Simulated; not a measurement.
# SiGe (NiAs type): Wannier functions and tight-binding models, part 2 of 3

Aim: build maximally localised Wannier functions for SiGe (NiAs type) from several sets of trial orbitals, and check spreads and centres, and how well the models interpolate the bands. The runs, in order: PBE, anion s p, 6×6×4; PBE, anion s p, 6×6×2; PBE, anion s p, 12×12×4; PBE, anion p, 6×6×4; PBE, all s p, disentangled, 6×6×4; r2SCAN, anion s p, 6×6×4; r2SCAN, anion p, 6×6×4; r2SCAN, all s p, disentangled, 6×6×4 (level, trial orbitals, Wannier mesh).

Plane waves, PAW.

### 5 PBE, anion p, 6×6×4

The input, input.yaml:

```yaml
crystal:
  lattice:
    - [3.6862437516, 0.0, 0.0]
    - [-1.8431218758, 3.1923807334, 0.0]
    - [0.0, 0.0, 6.1306785876]
  atoms:
    - { symbol: Ge, position: [0.0, 0.0, 0.0] }
    - { symbol: Ge, position: [0.0, 0.0, 0.5] }
    - { symbol: Si, position: [0.3333333333, 0.6666666667, 0.25] }
    - { symbol: Si, position: [0.6666666667, 0.3333333333, 0.75] }
kpoints:
  mp_grid: { grid: [6, 6, 4] }
  band_path:
    path:
      - [[0.0, 0.0, 0.0], [0.5, 4.768266514091e-18, 0.0], [0.3333333333333, 0.3333333333333, 0.0], [0.0, 0.0, 0.0], [0.0, 0.0, 0.5], [0.5, 4.768266514091e-18, 0.5], [0.3333333333333, 0.3333333333333, 0.5], [0.0, 0.0, 0.5]]
      - [[0.5, 4.768266514091e-18, 0.5], [0.5, 4.768266514091e-18, 0.0]]
      - [[0.3333333333333, 0.3333333333333, 0.5], [0.3333333333333, 0.3333333333333, 0.0]]
    npoints: 10
hamiltonian:
  xc: pbe
scf:
  occupations: { method: fermi_dirac, width: 0.02 }
  n_extra_bands: 6
output:
  forces: false
  stress: false
  eigenvalues: true
  wannier:
    kmesh: [6, 6, 4]
    projections: [{ species: Ge, l: p, shell: 4 }]
    minimise: true
    write_hr: true
    conv_tol: 1.0e-08
    max_iter: 3000
```

Run with:

```sh
dft run input.yaml --threads 4 --pin off --max-ram 3686MiB --backend cpu --events-out ev --progress --plain --runs-dir out
```

Standard output:

```text
Warning: RAYON_NUM_THREADS=4 ignored (pool sized by the plan → 4); use --threads N
scf.n_extra_bands = 6 over 18 filled bands (N_el = 36.0): the run solves 24 bands
Engine: dft, x86_64-unknown-linux-gnu
Pseudopotentials: kind: paw
Pseudopotential: Ge, paw, valence charge 14, recommended cutoff 420 eV (normal), Ge.paw
Pseudopotential: Si, paw, valence charge 4, recommended cutoff 420 eV (normal), Si.paw
Functional definition: PBE
  parameter kappa = 0.804
  parameter beta = 0.06672455060314922
  exchange = pbe_x(kappa = kappa, mu = beta*pi^2/3)
  correlation = pbe_c(beta = beta)
Crystal: 4 atoms, lattice volume = 72.145 Å³
Basis set: ecut = 420 eV, 1401 PW (Γ)
Bands: 24, of which v1, the nominal top of the filled ones, is band 18 counted from 1 (17 counted from 0)
Symmetry: 24 space group operations
Space group: P63/mmc (ITA 194), of the structure as read, at distance tolerance 4.2e-5 Å
k-points: 21 of 144
Non-local potential: Ge, projectors of the file, l = 0: 2, l = 1: 2, l = 2: 3, l = 3: 1
Non-local potential: Si, projectors of the file, l = 0: 2, l = 1: 2, l = 2: 2
PAW form: soft (Blöchl's): semilocal exchange-correlation on the pseudo side does not see the compensation charge
PAW one-centre angular grid: Ge, 590 points (default); XC on 64 Gauss nodes
PAW one-centre angular grid: Si, 110 points (default); XC on 64 Gauss nodes
Initial density: superposition of atomic densities (neutral atoms: chi_scale 0, normalization atom), corrected by the library's trained network
Initial wavefunctions: pseudopotential atomic-orbital guess
Functional: x = pbe(κ = 0.804, μ = 0.2195149727645171), c = pbe(β = 0.06672455060314922)
SCF iter   1: F=—  HF=-9860.036815 eV  |F-HF|=—  |Δ(HF+E_count)|=         —  Δρ=2.59e-3  dr2=5.91e-3  ethr=1.77e-3  ⟨swp⟩=6.5  Hψ=2493  notcnv=0
preconditioner: auto → Resta (q_TF=auto, 2.430 Å⁻¹)  ε∞=2.8  [insulator: Δε(μ)=0.170 eV  Ē_g=19.326 eV  σ=0.020 eV  W_gap=0.70  n_scr=22 (ndim 8)  ℏωp=26.2 eV  f_vac=0.000  D(μ)=1.03/eV (n_scr^D=2)  ε∞_Penn≈2.8]
SCF iter   2: F=—  HF=-9860.035410 eV  |F-HF|=—  |Δ(HF+E_count)|=   1.41e-3  Δρ=1.37e-3  dr2=1.40e-3  ethr=1.64e-5  ⟨swp⟩=2.0  Hψ=764  notcnv=0  defer=23
SCF iter   3: F=—  HF=-9860.035461 eV  |F-HF|=—  |Δ(HF+E_count)|=   5.08e-5  Δρ=3.34e-4  dr2=3.53e-5  ethr=3.90e-6  ⟨swp⟩=3.0  Hψ=863  notcnv=0  defer=23
SCF iter   4: F=—  HF=-9860.035432 eV  |F-HF|=—  |Δ(HF+E_count)|=   2.94e-5  Δρ=1.26e-4  dr2=8.01e-6  ethr=9.79e-8  ⟨swp⟩=2.0  Hψ=839  notcnv=0  defer=23
SCF iter   5: F=—  HF=-9860.035436 eV  |F-HF|=—  |Δ(HF+E_count)|=   4.13e-6  Δρ=3.34e-5  dr2=6.47e-7  ethr=2.22e-8  ⟨swp⟩=2.0  Hψ=629  notcnv=0  defer=23
SCF iter   6: F=-9860.035436 eV  HF=-9860.035436 eV  |F-HF|=2.81e-8  |Δ(HF+E_count)|=   1.03e-7  Δρ=7.03e-6  dr2=3.45e-8  ethr=2.78e-10  ⟨swp⟩=5.6  Hψ=1393  notcnv=0
SCF 1 converged in 6 iterations: F = -9860.035436 eV  dr2 = 3.45e-8
NSCF: frozen V_eff on 93 k-points
NSCF: frozen V_eff on 25 k-points
the Wannier pass solved 25 of the 144 points of its mesh, and has the states at the others by symmetry: states obtained by the crystal's operations at points that were solved too leave a residual of 1.91e-13 eV (read by the count's bands and the next), within 5.56e-6 eV
NSCF: frozen V_eff on 25 k-points
the Wannier pass solved 25 of the 144 points of its mesh, and has the states at the others by symmetry: states obtained by the crystal's operations at points that were solved too leave a residual of 2.77e-13 eV (read by the count's bands and the next), within 5.56e-6 eV
SCF converged after 6 iterations
Free energy (F): -9860.035436 eV
Harris-Foulkes:  -9860.035436 eV  (|F-HF|=2.81e-8)
Internal energy: -9860.034063 eV  (E = F + TS)
E sigma→0 (E₀):  -9860.034749 eV
Entropy (-TS):   -0.001373 eV (-0.343 meV/atom)
Fermi energy:    9.702634 eV
--- Per-component energies (eV) ---
  E_band       = -229.957326
  E_kinetic    = 301.438597
  E_local      = -4936.240162  (includes V_loc(G=0)·N_el)
  E_nonlocal   = 886.412197
  E_hartree    = 2183.343629
  E_xc         = -261.969707
  E_vxc        = -223.245653  (∫ρ·V_xc dr)
  E_paw        = -5061.699892  (= ΣΔE_a)
  E_vpaw       = -625.011792  (= ΣTr[D̂ρ^β])
  E_aug_tail   = 0.000675  (compensation charges beyond the density's cutoff)
  E_ewald      = -2971.319400
  E_smearing   = -0.001373  (= −TS)
  E_closure    = 0.000000  (closes the sum)
  Σ components = -9860.035436   (vs F -9860.035436, Δ=0.00e0)
--- Band table (eV; the first three rows and the last of 21) ---
  k-point 0: bands = ["-14.9741", "-14.9473", "-14.9473", "-14.9204", "-14.9204", "-14.9026", "-14.9026", "-14.8982", "-14.8964", "-14.8964", "-3.5679", "0.1134", "0.5127", "9.1282", "9.1282", "10.1014", "10.1467", "10.8806", "10.8806", "12.5612", "12.5612", "12.7551", "14.4507", "14.4507"]
  k-point 1: bands = ["-14.9629", "-14.9432", "-14.9432", "-14.9241", "-14.9241", "-14.9093", "-14.9018", "-14.9018", "-14.8975", "-14.8975", "-3.3250", "-1.3873", "2.4649", "7.7627", "9.3370", "9.3370", "10.5967", "10.5967", "11.1257", "12.4146", "12.5039", "12.5039", "13.7734", "13.7734"]
  k-point 2: bands = ["-14.9361", "-14.9361", "-14.9335", "-14.9335", "-14.9335", "-14.9335", "-14.8999", "-14.8999", "-14.8999", "-14.8999", "-2.5966", "-2.5966", "4.9959", "4.9959", "9.9100", "9.9100", "9.9100", "9.9100", "11.7485", "11.7485", "12.9065", "12.9065", "12.9065", "12.9065"]
  k-point 20: bands = ["-14.9402", "-14.9402", "-14.9379", "-14.9379", "-14.9274", "-14.9274", "-14.8937", "-14.8937", "-14.8932", "-14.8932", "0.7558", "0.7558", "1.9617", "1.9617", "4.4374", "4.4374", "8.7554", "8.7554", "10.2905", "10.2905", "11.5418", "11.5418", "16.5454", "16.5454"]
Wannier search: line search 1 of at most 3000: gauge-dependent spread (as the search counts it) 4.9644215 Å², largest recent change 1.2e-1 Å² and fall left 1.1e-3 Å² against conv_tol 1.0e-8 Å², 0 stops escaped
```

Run time: 13 s. Hardware: 4 threads of AMD EPYC (Zen 3), shared host; peak memory 0.4 GiB.

wannier.win, as written (k points left out):

```
! dft wannier90 interface
! projections by site (counted from 0) and shell: 0 4P, 1 4P
! states of the run's bands (counted from 1): combinations of 11-23
! their least projectability: 0.5191
num_bands = 6
num_wann  = 6
num_iter  = 2000
conv_tol = 1e-8
conv_window = 5
guiding_centres = true
write_hr = true

begin unit_cell_cart
Ang
  3.6862437515842648  0.0  0.0
  -1.8431218757921324  3.192380733413627  0.0
  0.0  0.0  6.1306785876
end unit_cell_cart

begin atoms_frac
Ge  0.0  0.0  0.0
Ge  0.0  0.0  0.5
Si  0.3333333333333333  0.6666666666666666  0.25
Si  0.6666666666666666  0.3333333333333333  0.75
end atoms_frac

mp_grid = 6 6 4
```

wannier.win names the bands that the functions span: combinations of 11-23 (counted from 1; 18 are filled by count, though the bands overlap). Combinations are drawn from entangled bands, so such a model needn't follow any one band.

The head of wannier.spreads.toml:

```toml
omega_i_ang2 = 30.087603441619805
omega_d_ang2 = 0.0000000000000000003331776798022943
omega_od_ang2 = 4.961368985778635
omega_total_ang2 = 35.04897242739844
least_projectability = 0.5191016765911556
b_vectors_match_mmn = true
n_iter = 34
converged = true
rejected_fitted_steps = 0
```

The functions (centres in Å, on-site energies from the highest level of the last filled band):

| n | x | y | z | spread (Å²) | on-site (eV) | nearest atoms | distance (Å) |
| --- | --- | --- | --- | --- | --- | --- | --- |
| 1 | 0.000 | 0.000 | 0.000 | 6.794 | -6.436 | Ge1 | 0.00 |
| 2 | 0.000 | 0.000 | 0.000 | 5.370 | -5.623 | Ge1 | 0.00 |
| 3 | 0.000 | 0.000 | 0.000 | 5.361 | -5.640 | Ge1 | 0.00 |
| 4 | 0.000 | 0.000 | 3.065 | 6.794 | -6.436 | Ge2 | 0.00 |
| 5 | 0.000 | 0.000 | 3.065 | 5.370 | -5.623 | Ge2 | 0.00 |
| 6 | 0.000 | 0.000 | 3.065 | 5.361 | -5.640 | Ge2 | 0.00 |

The largest hoppings ⟨m, 0|H|n, R⟩, one of each Hermitian pair (signs follow the phases of the functions):

| m | n | R | distance (Å) | t (eV) |
| --- | --- | --- | --- | --- |
| 4 | 1 | 0 0 1 | 3.07 | 1.733 |
| 1 | 4 | 0 0 0 | 3.07 | 1.733 |
| 6 | 6 | 0 1 0 | 3.69 | 1.257 |
| 3 | 3 | 1 1 0 | 3.69 | 1.257 |
| 4 | 4 | 0 0 1 | 6.13 | 1.190 |
| 1 | 1 | 0 0 1 | 6.13 | 1.190 |
| 2 | 2 | 1 0 0 | 3.69 | 1.045 |
| 5 | 5 | 1 0 0 | 3.69 | 1.045 |

Interpolated bands at the corners of the path, eV from the highest level of the last filled band:

| point | e1 | e2 | e3 | e4 | e5 | e6 |
| --- | --- | --- | --- | --- | --- | --- |
| Γ | -10.62 | -2.04 | -2.04 | -1.07 | 1.39 | 1.39 |
| M | -10.42 | -7.11 | -6.14 | -4.33 | -0.59 | 2.31 |
| K | -9.39 | -9.39 | -6.55 | -4.99 | -4.99 | 2.88 |
| Γ | -10.62 | -2.04 | -2.04 | -1.07 | 1.39 | 1.39 |
| A | -13.35 | -13.35 | -1.26 | -1.26 | -1.26 | -1.26 |
| L | -9.37 | -9.37 | -7.64 | -7.64 | -3.36 | -3.36 |
| H | -8.63 | -8.63 | -6.73 | -6.73 | -4.40 | -4.40 |
| A | -13.35 | -13.35 | -1.26 | -1.26 | -1.26 | -1.26 |
| L | -9.37 | -9.37 | -7.64 | -7.64 | -3.36 | -3.36 |
| M | -10.42 | -7.11 | -6.14 | -4.33 | -0.59 | 2.31 |
| H | -8.63 | -8.63 | -6.73 | -6.73 | -4.40 | -4.40 |
| K | -9.39 | -9.39 | -6.55 | -4.99 | -4.99 | 2.88 |

Along the path each interpolated band stays within 1.74, 3.26, 2.09, 2.11, 2.07, 2.06 eV of the nearest computed level, from the lowest band up.

Misses of an eV or more mean that the model does not follow those bands.

### 6 PBE, all s p, disentangled, 6×6×4

input.yaml: that of step 5 with these lines changed.

```diff
@@ -22,3 +22,3 @@
   occupations: { method: fermi_dirac, width: 0.02 }
-  n_extra_bands: 6
+  n_extra_bands: 16
 output:
@@ -29,3 +29,7 @@
     kmesh: [6, 6, 4]
-    projections: [{ species: Ge, l: p, shell: 4 }]
+    projections:
+      - { species: Ge, l: s, shell: 4 }
+      - { species: Ge, l: p, shell: 4 }
+      - { species: Si, l: s, shell: 3 }
+      - { species: Si, l: p, shell: 3 }
     minimise: true
@@ -34 +38,2 @@
     max_iter: 3000
+    disentanglement: { window: [-15.12, 26.88], frozen_window: [2.88, 12.38] }
```

Run with:

```sh
dft run input.yaml --threads 4 --pin off --max-ram 3686MiB --backend cpu --events-out ev --progress --plain --runs-dir out
```

Standard output, shortened:

```text
Warning: RAYON_NUM_THREADS=4 ignored (pool sized by the plan → 4); use --threads N
scf.n_extra_bands = 16 over 18 filled bands (N_el = 36.0): the run solves 34 bands
[...]
[... 4 set-up lines as earlier in the session ...]
[...]
Crystal: 4 atoms, lattice volume = 72.145 Å³
[...]
Entropy (-TS):   -0.001373 eV (-0.343 meV/atom)
Fermi energy:    9.702666 eV
[...]
--- Band table (eV; the first three rows and the last of 21) ---
[...]
Wannier search: line search 1 of at most 3000: gauge-dependent spread (as the search counts it) 11.3264230 Å², largest recent change 4.1e0 Å² and fall left 1.1e-2 Å² against conv_tol 1.0e-8 Å², 0 stops escaped
Wannier search: line search 100 of at most 3000: gauge-dependent spread (as the search counts it) 5.8460107 Å², largest recent change 2.8e-7 Å² and fall left 1.2e-8 Å² against conv_tol 1.0e-8 Å², 1 stop escaped
```

Wall time 43 s (4 threads of AMD EPYC (Zen 3), shared host); peak memory 0.5 GiB.

wannier.win, as written (k points left out):

```
! dft wannier90 interface
! projections by site (counted from 0) and shell: 0 4S, 1 4S, 0 4P, 1 4P, 2 3S, 3 3S, 2 3P, 3 3P
! states of the run's bands (counted from 1): 11-41
num_bands = 31
num_wann  = 16
num_iter  = 2000
conv_tol = 1e-8
conv_window = 5
dis_win_min = -15.12
dis_win_max = 26.88
dis_froz_min = 2.88
dis_froz_max = 12.38
dis_num_iter = 10000
guiding_centres = true
write_hr = true

begin unit_cell_cart
Ang
  3.6862437515842648  0.0  0.0
  -1.8431218757921324  3.192380733413627  0.0
  0.0  0.0  6.1306785876
end unit_cell_cart

begin atoms_frac
Ge  0.0  0.0  0.0
Ge  0.0  0.0  0.5
Si  0.3333333333333333  0.6666666666666666  0.25
Si  0.6666666666666666  0.3333333333333333  0.75
end atoms_frac

mp_grid = 6 6 4
```

The windows are typed on the program's own energy scale, on which the last band filled by count tops at 11.17 eV (the bands overlap, so it is not filled everywhere).

The head of wannier.spreads.toml:

```toml
omega_i_ang2 = 24.207819124425896
omega_d_ang2 = 0.060476033975320996
omega_od_ang2 = 5.785534460717161
omega_total_ang2 = 30.05382961911838
least_projectability = 0.575796599576361
b_vectors_match_mmn = true
n_iter = 117
converged = true
rejected_fitted_steps = 2
dis_converged = true
dis_n_iter = 191
dis_n_moved = 0
dis_level_miss = 0.019607583678180614
```

The functions (centres in Å, on-site energies from the highest level of the last filled band):

| n | x | y | z | spread (Å²) | on-site (eV) | nearest atoms | distance (Å) |
| --- | --- | --- | --- | --- | --- | --- | --- |
| 1 | -0.401 | 0.348 | -0.205 | 1.903 | -2.051 | Ge1 | 0.57 |
| 2 | -0.394 | -0.356 | 2.861 | 1.902 | -2.046 | Ge2 | 0.57 |
| 3 | 0.000 | 0.000 | 0.629 | 2.122 | -2.998 | Ge1 | 0.63 |
| 4 | 0.502 | 0.174 | -0.205 | 1.903 | -2.051 | Ge1 | 0.57 |
| 5 | -0.100 | -0.521 | -0.205 | 1.903 | -2.051 | Ge1 | 0.57 |
| 6 | 0.000 | 0.000 | 3.693 | 2.099 | -3.085 | Ge2 | 0.63 |
| 7 | 0.505 | -0.163 | 2.861 | 1.902 | -2.046 | Ge2 | 0.57 |
| 8 | -0.111 | 0.519 | 2.861 | 1.902 | -2.046 | Ge2 | 0.57 |
| 9 | -0.620 | 1.770 | 1.375 | 1.797 | -1.752 | Si3 | 0.73 |
| 10 | 1.223 | 1.422 | 4.753 | 1.801 | -1.734 | Si4 | 0.73 |
| 11 | 0.000 | 2.128 | 2.008 | 1.813 | -0.393 | Si3 | 0.48 |
| 12 | 0.620 | 1.770 | 1.375 | 1.797 | -1.752 | Si3 | 0.73 |
| 13 | 0.000 | 2.844 | 1.375 | 1.797 | -1.752 | Si3 | 0.73 |
| 14 | 1.843 | 1.064 | 4.124 | 1.808 | -0.415 | Si4 | 0.47 |
| 15 | 2.463 | 1.422 | 4.753 | 1.801 | -1.734 | Si4 | 0.73 |
| 16 | 1.843 | 0.348 | 4.753 | 1.801 | -1.734 | Si4 | 0.73 |

The largest hoppings ⟨m, 0|H|n, R⟩, one of each Hermitian pair (signs follow the phases of the functions):

| m | n | R | distance (Å) | t (eV) |
| --- | --- | --- | --- | --- |
| 11 | 2 | 1 1 0 | 1.82 | -2.662 |
| 8 | 11 | 0 0 0 | 1.82 | -2.662 |
| 11 | 7 | 0 1 0 | 1.82 | -2.662 |
| 10 | 5 | 1 1 1 | 1.79 | 2.435 |
| 15 | 1 | 1 0 1 | 1.79 | -2.435 |
| 16 | 4 | 0 0 1 | 1.79 | 2.435 |
| 2 | 7 | 0 0 0 | 0.92 | -2.334 |
| 2 | 8 | 0 0 0 | 0.92 | -2.334 |
| 7 | 8 | 0 0 0 | 0.92 | -2.334 |
| 4 | 5 | 0 0 0 | 0.92 | 2.315 |
| 1 | 5 | 0 0 0 | 0.92 | 2.315 |
| 1 | 4 | 0 0 0 | 0.92 | -2.315 |
| 15 | 5 | 1 1 1 | 1.86 | 2.265 |
| 10 | 4 | 0 0 1 | 1.86 | -2.265 |

Interpolated bands at the corners of the path, eV from the highest level of the last filled band (the lowest 8 left out):

| point | e9 | e10 | e11 | e12 | e13 | e14 | e15 | e16 |
| --- | --- | --- | --- | --- | --- | --- | --- | --- |
| Γ | -0.29 | 1.40 | 1.40 | 1.70 | 3.46 | 3.46 | 3.73 | 6.55 |
| M | -0.59 | -0.43 | 0.12 | 1.41 | 2.32 | 6.57 | 8.07 | 9.33 |
| K | -4.41 | 2.88 | 3.94 | 4.88 | 4.88 | 6.10 | 6.10 | 6.53 |
| Γ | -0.29 | 1.40 | 1.40 | 1.70 | 3.46 | 3.46 | 3.73 | 6.55 |
| A | 0.58 | 0.58 | 1.87 | 1.87 | 1.87 | 1.87 | 4.98 | 4.98 |
| L | -2.90 | -2.90 | 0.89 | 0.89 | 4.39 | 4.39 | 6.39 | 6.39 |
| H | -0.88 | -0.88 | 0.37 | 0.37 | 5.64 | 5.64 | 8.23 | 8.23 |
| A | 0.58 | 0.58 | 1.87 | 1.87 | 1.87 | 1.87 | 4.98 | 4.98 |
| L | -2.90 | -2.90 | 0.89 | 0.89 | 4.39 | 4.39 | 6.39 | 6.39 |
| M | -0.59 | -0.43 | 0.12 | 1.41 | 2.32 | 6.57 | 8.07 | 9.33 |
| H | -0.88 | -0.88 | 0.37 | 0.37 | 5.64 | 5.64 | 8.23 | 8.23 |
| K | -4.41 | 2.88 | 3.94 | 4.88 | 4.88 | 6.10 | 6.10 | 6.53 |

Along the path each interpolated band stays within 0.02, 0.03, 0.03, 0.04, 0.06, 0.08, 0.05, 0.04, 0.10, 0.13, 0.33, 0.33 and so on, 1.40 at most for the rest, eV of the nearest computed level, from the lowest band up; bands outside the frozen window needn't match, and between the mesh's points a coarse mesh lets the others stray too.

Misses of an eV or more mean that the model does not follow those bands.

### 7 r2SCAN, anion s p, 6×6×4

input.yaml: that of step 6 with these lines changed.

```diff
@@ -19,6 +19,6 @@
 hamiltonian:
-  xc: pbe
+  xc: r2scan
 scf:
   occupations: { method: fermi_dirac, width: 0.02 }
-  n_extra_bands: 16
+  n_extra_bands: 6
 output:
@@ -29,7 +29,3 @@
     kmesh: [6, 6, 4]
-    projections:
-      - { species: Ge, l: s, shell: 4 }
-      - { species: Ge, l: p, shell: 4 }
-      - { species: Si, l: s, shell: 3 }
-      - { species: Si, l: p, shell: 3 }
+    projections: [{ species: Ge, l: s, shell: 4 }, { species: Ge, l: p, shell: 4 }]
     minimise: true
@@ -38,2 +34 @@
     max_iter: 3000
-    disentanglement: { window: [-15.12, 26.88], frozen_window: [2.88, 12.38] }
```

Run with:

```sh
dft run input.yaml --threads 4 --pin off --max-ram 3686MiB --backend cpu --events-out ev --progress --plain --runs-dir out
```

Standard output, shortened:

```text
Warning: RAYON_NUM_THREADS=4 ignored (pool sized by the plan → 4); use --threads N
scf.n_extra_bands = 6 over 18 filled bands (N_el = 36.0): the run solves 24 bands
[...]
[... 1 set-up line as earlier in the session ...]
Pseudopotential: Ge, paw, valence charge 14, recommended cutoff 500 eV (meta_gga), Ge.paw
Pseudopotential: Si, paw, valence charge 4, recommended cutoff 500 eV (meta_gga), Si.paw
Functional definition: r2SCAN
[...]
Crystal: 4 atoms, lattice volume = 72.145 Å³
[...]
SCF converged after 6 iterations
Free energy (F): -9881.926794 eV
[...]
E sigma→0 (E₀):  -9881.926252 eV
Entropy (-TS):   -0.001084 eV (-0.271 meV/atom)
Fermi energy:    9.648359 eV
[...]
--- Band table (eV; the first three rows and the last of 21) ---
[... band rows left out ...]
[...]
Wannier search: line search 1 of at most 3000: gauge-dependent spread (as the search counts it) 7.6459064 Å², largest recent change 1.6e0 Å² and fall left 1.0e-2 Å² against conv_tol 1.0e-8 Å², 0 stops escaped
```

It took 21 s on 4 threads of AMD EPYC (Zen 3), shared host; peak memory 0.54 GiB.

wannier.win names the bands that the functions span: combinations of 11-23 (counted from 1; 18 are filled by count, though the bands overlap). Combinations are drawn from entangled bands, so such a model needn't follow any one band.

The head of wannier.spreads.toml:

```toml
omega_i_ang2 = 21.897885538051185
omega_d_ang2 = 0.009922246810600268
omega_od_ang2 = 4.959440636128497
omega_total_ang2 = 26.867248420990283
least_projectability = 0.5228161779414587
b_vectors_match_mmn = true
n_iter = 61
converged = true
rejected_fitted_steps = 0
```

The functions (centres in Å, on-site energies from the highest level of the last filled band):

| n | x | y | z | spread (Å²) | on-site (eV) | nearest atoms | distance (Å) |
| --- | --- | --- | --- | --- | --- | --- | --- |
| 1 | 0.000 | 0.665 | 0.189 | 3.040 | -7.064 | Ge1 | 0.69 |
| 2 | 0.000 | -0.665 | 3.254 | 3.040 | -7.064 | Ge2 | 0.69 |
| 3 | 0.000 | 0.000 | -0.574 | 4.313 | -5.757 | Ge1 | 0.57 |
| 4 | -0.576 | -0.332 | 0.189 | 3.040 | -7.064 | Ge1 | 0.69 |
| 5 | 0.576 | -0.332 | 0.189 | 3.040 | -7.064 | Ge1 | 0.69 |
| 6 | 0.000 | 0.000 | 2.492 | 4.313 | -5.757 | Ge2 | 0.57 |
| 7 | -0.576 | 0.332 | 3.254 | 3.040 | -7.064 | Ge2 | 0.69 |
| 8 | 0.576 | 0.332 | 3.254 | 3.040 | -7.064 | Ge2 | 0.69 |

Along the path each interpolated band stays within 0.11, 0.26, 0.56, 0.68, 0.39, 0.52, 0.72, 0.72 eV of the nearest computed level, from the lowest band up.

(Part 2 of 3 ends here.)
